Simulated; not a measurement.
**CH5AlBGa: vertical spin-state energies, by script**

Which spin state of CH5AlBGa lies lowest at this geometry? The task is vertical spin-state energies, for CH5AlBGa.

Program: the Python package of the program. Level of theory: r2SCAN+D4/6-31G*. These are calculated values, not measurements.

## Step 1: The structure

Bond lengths: B1–Ga2 2.346 Å, Ga2–Al4 2.005 Å, C3–Al4 1.901 Å, B1–H5 1.216 Å, B1–H6 1.218 Å, C3–H7 1.163 Å, C3–H8 1.117 Å, Al4–H9 1.658 Å. Angles: B1–Ga2–Al4 78.9°, Ga2–B1–H5 76.7°, Ga2–B1–H6 165.7°, H5–B1–H6 116.6°, Al4–C3–H7 109.2°, Al4–C3–H8 113.1°, H7–C3–H8 105.0°, Ga2–Al4–C3 72.6°, Ga2–Al4–H9 118.7°, C3–Al4–H9 153.1°.

No structure file is read: the coordinates are typed or built in the script.

## Step 2: The code

The input, spin.py:

```python
"""Gap between spin states of CH5AlBGa at one geometry."""

import dft as az

GEOMETRY = """
B    -0.58910    1.43570   -0.57560
Ga   -0.83620   -0.85710   -1.00610
C     1.12610   -0.39570    0.13000
Al   -0.51080   -0.87040    0.97240
H    -0.79890    1.39720   -1.77240
H    -0.31890    2.52500   -0.10340
H     1.94340   -0.23730    0.94250
H     1.52810   -1.20090   -0.53190
H    -1.45520   -1.84290    1.92750
"""

system = az.Crystal.molecule()
for line in GEOMETRY.strip().splitlines():
    symbol, *xyz = line.split()
    system = system.atom(symbol, [float(v) for v in xyz])

base = (
    system.calculation()
    .basis(gaussian="6-31G*")  # atom-centred Gaussian functions
    .functional("r2scan", dispersion="d4")
)
found = {}
for unpaired in [0, 2]:
    report = base.spin("collinear", total=unpaired).run().report
    s = unpaired / 2
    found[unpaired] = report["free_energy_ev"]
    print(f"2S+1 = {unpaired + 1}: E = {found[unpaired]:.5f} eV, <S^2> = {abs(report['mean_field']['state']['spin_squared']):.3f} (pure state {s * (s + 1):.2f})")
lowest = min(found, key=found.get)
for unpaired, e in found.items():
    print(f"multiplicity {unpaired + 1}: {96.485332 * (e - found[lowest]):.1f} kJ/mol above the lowest")
```

## Step 3: Running it

The run is started by

```
$ python spin.py
```

What it wrote:

```text
2S+1 = 1: E = -60753.54417 eV, <S^2> = 0.000 (pure state 0.00)
2S+1 = 3: E = -60752.67083 eV, <S^2> = 2.030 (pure state 2.00)
multiplicity 1: 0.0 kJ/mol above the lowest
multiplicity 3: 84.3 kJ/mol above the lowest
```

Wall time 52 s (1 thread of Arm Neoverse V2, shared host); peak memory 0.34 GiB.

Lines on the test bed's own set-up are left out of the output.

## Step 4: The engine's runs

One row for each of the 2 runs:

```
run  2S+1  energy from run 1 (eV)  <S²>  SCF cycles  CPU time (s)
  1     1                  0.0000  0.00          41            32
  2     3                  0.8733  2.03          44            20
```

## Step 5: What came out

| quantity | value |
| --- | --- |
| runs compared | 2 |
| lowest | run 1 (2S+1 = 1) |
| next above it by | 0.873 eV |

In words: In order: multiplicity 1 (+0.00 eV) and multiplicity 3 (+0.87 eV), all at the one geometry. The geometry is a force-field or estimated start, not a minimum of this method, and the basis set is short of its limit. All parts are taken at fixed geometry, without zero-point energy.
